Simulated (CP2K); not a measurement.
# MNDO run of C2H9GeSi− (SMILES C[CH]([SiH3])[GeH2-])

Aim: the energy difference between two shapes of C2H9GeSi− at MNDO, from 2 runs. 

The calculation is run with CP2K 2026.2.

4 further runs of the same task are left out: 3 that didn't finish, 1 set aside as unsound or not needed.

## 1. The system as given

C2H9GeSi− has 13 atoms, charge -1, and is taken as a singlet. SMILES: `C[CH]([SiH3])[GeH2-]`. The shape comes from GFN2-xTB, which is rough for such elements, and wasn't checked as a minimum. This is one conformer, not always the lowest.

Bond lengths: C1–C2 1.522 Å, C2–Si3 1.866 Å, C2–Ge4 2.104 Å, C1–H5 1.091 Å, C1–H6 1.095 Å, C1–H7 1.098 Å, C2–H8 1.102 Å, Si3–H9 1.470 Å, Si3–H10 1.501 Å, Si3–H11 1.469 Å, Ge4–H12 1.678 Å, Ge4–H13 1.678 Å. Some angles: C1–C2–Si3 112.3°, C1–C2–Ge4 107.2°, Si3–C2–Ge4 115.2°, C1–C2–H8 107.9°, Si3–C2–H8 108.4°, Ge4–C2–H8 105.3°, C2–C1–H5 109.8°, C2–C1–H6 110.8°, C2–C1–H7 113.4°, C2–Si3–H9 114.0°.

## 2. Energy and gradient at MNDO

job.inp

```
&FORCE_EVAL
  METHOD Quickstep
  &DFT
    CHARGE -1
    MULTIPLICITY 1
    &QS
      METHOD MNDO
      EPS_DEFAULT 1.0E-10
      &SE
        &COULOMB
          CUTOFF [angstrom] 50
          RC_RANGE [angstrom] 0
        &END
        &EXCHANGE
          CUTOFF [angstrom] 50
          RC_RANGE [angstrom] 0
        &END
      &END
    &END
    &POISSON
      PERIODIC NONE
      POISSON_SOLVER ANALYTIC
    &END
    &SCF
      SCF_GUESS ATOMIC
      EPS_SCF 1.0E-07
      MAX_SCF 100
      ADDED_MOS 4
      &DIAGONALIZATION
        ALGORITHM STANDARD
      &END
      &MIXING
        METHOD DIRECT_P_MIXING
        ALPHA 0.4
      &END
    &END
    &PRINT
      &MOMENTS
        PERIODIC F
        REFERENCE COM
        MAX_MOMENT 1
      &END
      &MO ON
        ENERGIES T
        OCCUPATION_NUMBERS T
        NDIGITS 6
        &EACH
          QS_SCF 0
        &END
        ADD_LAST NUMERIC
      &END
      &HIRSHFELD OFF
      &END
    &END
  &END
  &SUBSYS
    &CELL
      ABC [angstrom] 13.9 14.1 14.3
      PERIODIC NONE
    &END
    &COORD
      C      6.030765     8.515515     6.295575
      C      6.198735     7.031835     6.590065
      Si     7.959655     6.458155     6.360205
      Ge     5.384035     6.678525     8.497955
      H      6.619615     9.102035     7.001745
      H      4.985625     8.818735     6.412975
      H      6.347105     8.798225     5.282385
      H      5.555835     6.472955     5.890475
      H      8.914375     7.071335     7.294575
      H      8.515465     6.827425     5.015555
      H      8.111055     4.997965     6.409255
      H      6.047425     5.140105     8.596025
      H      6.742895     7.271515     9.284445
    &END
  &END
  &PRINT
    &FORCES ON
    &END
  &END
&END

&GLOBAL
  PROJECT job
  RUN_TYPE ENERGY_FORCE
  PRINT_LEVEL MEDIUM
&END
```

Command:

```console
$ OMP_NUM_THREADS=1 cp2k.psmp -i job.inp -o job.out
```

Standard output:

```text
CP2K| version string:                                       CP2K version 2026.2
[...]
 GLOBAL| Method name                                                        CP2K
[...]
 GLOBAL| Run type                                                   ENERGY_FORCE
[...]
                             - Atoms:                                         13
[...]
                             - Spherical basis functions:                     25
[...]
 Number of electrons:                                                         26
[...]
     1 P_Mix/Diag. 0.40E+00    0.0     0.80740542       -13.9588485758 -1.40E+01
[...]
    24 DIIS/Diag.  0.41E-07    0.0     0.00000008       -20.2077860438 -4.97E-14
  *** SCF run converged in    24 steps ***
  Core-core repulsion energy [eV]:                           1478.32906288138861
  Core Hamiltonian energy [eV]:                              -788.98871415136534
  Two-electron integral energy [eV]:                        -2478.44434331714683
  Electronic energy [eV]:                                   -2028.21088580993887
  Total energy [eV]:                                         -549.88182292855004
  Atomic reference energy [eV]:                               550.98257370136605
  Heat of formation [kcal/mol]:                                25.38391785868470
[...]
 SE_DIPOLE| Moment [Debye]          0.51975005      -1.23769522       2.36234743
 SE_DIPOLE| Derivative [a.u.]       0.00000000       0.00000000       0.00000000
 ENERGY| Total FORCE_EVAL ( QS ) energy [hartree]            -20.207786043783337
 FORCES| Atomic forces [hartree/bohr]
 FORCES|   Atom     x               y               z               |f|
 FORCES|      1  1.50713701E-03 -2.65919154E-02  8.38776856E-03   2.79241130E-02
 FORCES|      2  2.45632536E-02  1.98671395E-03  5.49005530E-03   2.52475972E-02
 FORCES|      3 -6.32718915E-03  2.26475152E-03  3.33005205E-03   7.50011124E-03
 FORCES|      4  6.24081893E-02 -2.18804895E-02 -4.61197551E-03   6.62933498E-02
 FORCES|      5  9.52448995E-03  1.26678021E-02  8.16439448E-03   1.78282488E-02
 FORCES|      6 -1.29575933E-02  6.02801877E-03 -2.01713955E-03   1.44327782E-02
 FORCES|      7  2.95545538E-03  2.68190745E-03 -1.17617905E-02   1.24204291E-02
 FORCES|      8 -1.20022723E-03 -4.30211596E-03  3.94238107E-04   4.48376748E-03
 FORCES|      9 -1.73114489E-02 -1.32091606E-02 -1.99116191E-02   2.95066223E-02
 FORCES|     10 -1.30982470E-02 -8.38879950E-03  2.87697798E-02   3.27052941E-02
 FORCES|     11 -1.65680140E-03  2.87613543E-02 -2.19307844E-03   2.88923880E-02
 FORCES|     12 -1.82475692E-02  2.74723777E-02 -1.85347599E-03   3.30324188E-02
 FORCES|     13 -3.01594491E-02 -7.49044487E-03 -1.21872092E-02   3.33800420E-02
[...]
```

It took 1.2 s on 1 thread of Intel Xeon Platinum 8259CL at 2.50GHz (Skylake/Cascade Lake), shared host; peak memory 0.19 GiB.

## 3. The distorted shape, same level

mol.inp

```
&GLOBAL
    PROJECT_NAME mol
    RUN_TYPE ENERGY_FORCE
    PRINT_LEVEL MEDIUM
&END GLOBAL

&FORCE_EVAL
    METHOD QUICKSTEP
    &DFT
        CHARGE -1
        MULTIPLICITY 1
        &QS
            METHOD MNDO
            EPS_DEFAULT 1.0E-10
            &SE
                &COULOMB
                    CUTOFF [angstrom] 50
                    RC_RANGE [angstrom] 0
                &END COULOMB
                &EXCHANGE
                    CUTOFF [angstrom] 50
                    RC_RANGE [angstrom] 0
                &END EXCHANGE
            &END SE
        &END QS
        &POISSON
            PERIODIC NONE
            POISSON_SOLVER ANALYTIC
        &END POISSON
        &SCF
            SCF_GUESS ATOMIC
            EPS_SCF 1.0E-07
            MAX_SCF 100
            ADDED_MOS 4
            &DIAGONALIZATION
                ALGORITHM STANDARD
            &END DIAGONALIZATION
            &MIXING
                METHOD DIRECT_P_MIXING
                ALPHA 0.4
            &END MIXING
        &END SCF
        &PRINT
            &MOMENTS
                PERIODIC F
                REFERENCE COM
                MAX_MOMENT 1
            &END MOMENTS
            &MO ON
                ENERGIES T
                OCCUPATION_NUMBERS T
                NDIGITS 6
                &EACH
                    QS_SCF 0
                &END EACH
                ADD_LAST NUMERIC
            &END MO
            &HIRSHFELD OFF
            &END HIRSHFELD
        &END PRINT
    &END DFT
    &SUBSYS
        &CELL
            ABC [angstrom] 13.9 14.2 14.2
            PERIODIC NONE
        &END CELL
        &COORD
            C      5.996647     8.498918     6.156315
            C      6.108402     7.096828     6.530533
            Si     7.893330     6.436838     6.270514
            Ge     5.328084     6.720904     8.466370
            H      6.569772     9.196203     6.952098
            H      5.016815     8.940308     6.316914
            H      6.383810     8.896848     5.202935
            H      5.502036     6.522078     5.858412
            H      8.883186     7.144656     7.174774
            H      8.418454     6.919120     4.985915
            H      8.072615     5.003797     6.299278
            H      5.969020     5.319710     8.521556
            H      6.821616     7.284410     9.214085
        &END COORD
    &END SUBSYS
    &PRINT
        &FORCES ON
        &END FORCES
    &END PRINT
&END FORCE_EVAL
```

Command:

```console
$ OMP_NUM_THREADS=1 cp2k.psmp mol.inp > mol.out
```

Standard output:

```text
CP2K| version string:                                       CP2K version 2026.2
[...]
 GLOBAL| Method name                                                        CP2K
[...]
 GLOBAL| Run type                                                   ENERGY_FORCE
[...]
                             - Atoms:                                         13
[...]
                             - Spherical basis functions:                     25
[...]
 Number of electrons:                                                         26
[...]
     1 P_Mix/Diag. 0.40E+00    0.0     0.78309801       -13.9531490843 -1.40E+01
[...]
    30 DIIS/Diag.  0.62E-07    0.0     0.00000010       -20.1870356107 -2.13E-14
  *** SCF run converged in    30 steps ***
  Core-core repulsion energy [eV]:                           1477.50762829976543
  Core Hamiltonian energy [eV]:                              -787.32070605455021
  Two-electron integral energy [eV]:                        -2479.00819434735558
  Electronic energy [eV]:                                   -2026.82480322822789
  Total energy [eV]:                                         -549.31717492846258
  Atomic reference energy [eV]:                               550.98257370136605
  Heat of formation [kcal/mol]:                                38.40501110454631
[...]
 SE_DIPOLE| Moment [Debye]          0.96834483       0.20677026       2.59693740
 SE_DIPOLE| Derivative [a.u.]       0.00000000       0.00000000       0.00000000
 ENERGY| Total FORCE_EVAL ( QS ) energy [hartree]            -20.187035610690209
 FORCES| Atomic forces [hartree/bohr]
 FORCES|   Atom     x               y               z               |f|
 FORCES|      1  3.32463142E-02  7.19855626E-02  5.53034620E-02   9.66732203E-02
 FORCES|      2  5.17604348E-02 -3.63127911E-02  1.52300020E-02   6.50362542E-02
 FORCES|      3 -7.83723106E-03  3.47543765E-02  1.94208672E-02   4.05765814E-02
 FORCES|      4  6.54412975E-02  7.84138152E-03 -7.01792305E-03   6.62819879E-02
 FORCES|      5 -1.11587070E-02 -2.71943353E-02 -2.92949879E-02   4.14999389E-02
 FORCES|      6 -2.67089443E-02  1.12288634E-03 -8.88182000E-03   2.81694038E-02
 FORCES|      7  9.19581473E-04 -1.02703295E-02 -1.13564212E-02   1.53392830E-02
 FORCES|      8 -1.80418842E-02 -1.95490772E-02 -1.34118069E-02   2.97918205E-02
 FORCES|      9 -2.41369107E-02 -2.39486226E-02 -2.26103941E-02   4.08332818E-02
 FORCES|     10 -1.03809135E-02 -1.38057955E-02  1.82234737E-02   2.51089296E-02
 FORCES|     11 -3.09361213E-03  2.29542226E-02 -1.46082257E-03   2.32077740E-02
 FORCES|     12 -9.98821759E-03  5.93989931E-04 -6.50908847E-04   1.00270134E-02
 FORCES|     13 -4.00212074E-02 -8.17146832E-03 -1.34927203E-02   4.30177108E-02
[...]
```

It took 1.3 s on 1 thread of Intel Xeon Platinum 8259CL at 2.50GHz (Skylake/Cascade Lake), shared host; peak memory 0.19 GiB.

## 4. What came out

Level: MNDO.

| quantity | value |
| --- | --- |
| first shape: total energy | -20.20779 Eh |
| first shape: HOMO energy | -1.43 eV |
| first shape: LUMO energy | 6.15 eV |
| first shape: HOMO–LUMO gap | 7.57 eV |
| first shape: heat of formation at this unrelaxed shape | 25.4 kcal/mol |
| first shape: largest force on an atom | 3.409 eV/Å |
| distorted shape: total energy | -20.18704 Eh |
| distorted shape: HOMO energy | -1.49 eV |
| distorted shape: LUMO energy | 6.09 eV |
| distorted shape: HOMO–LUMO gap | 7.58 eV |
| distorted shape: heat of formation at this unrelaxed shape | 38.4 kcal/mol |
| distorted shape: largest force on an atom | 4.971 eV/Å |
| energy change with the atoms displaced | 0.565 eV |

What this shows: With the atoms displaced the energy rises by 0.56 eV (13.0 kcal/mol). The first shape isn't relaxed at this level, so the change isn't measured from a minimum. The largest force (first shape) is 3.41 eV/Å: the shape isn't a stationary point for this species at this level.
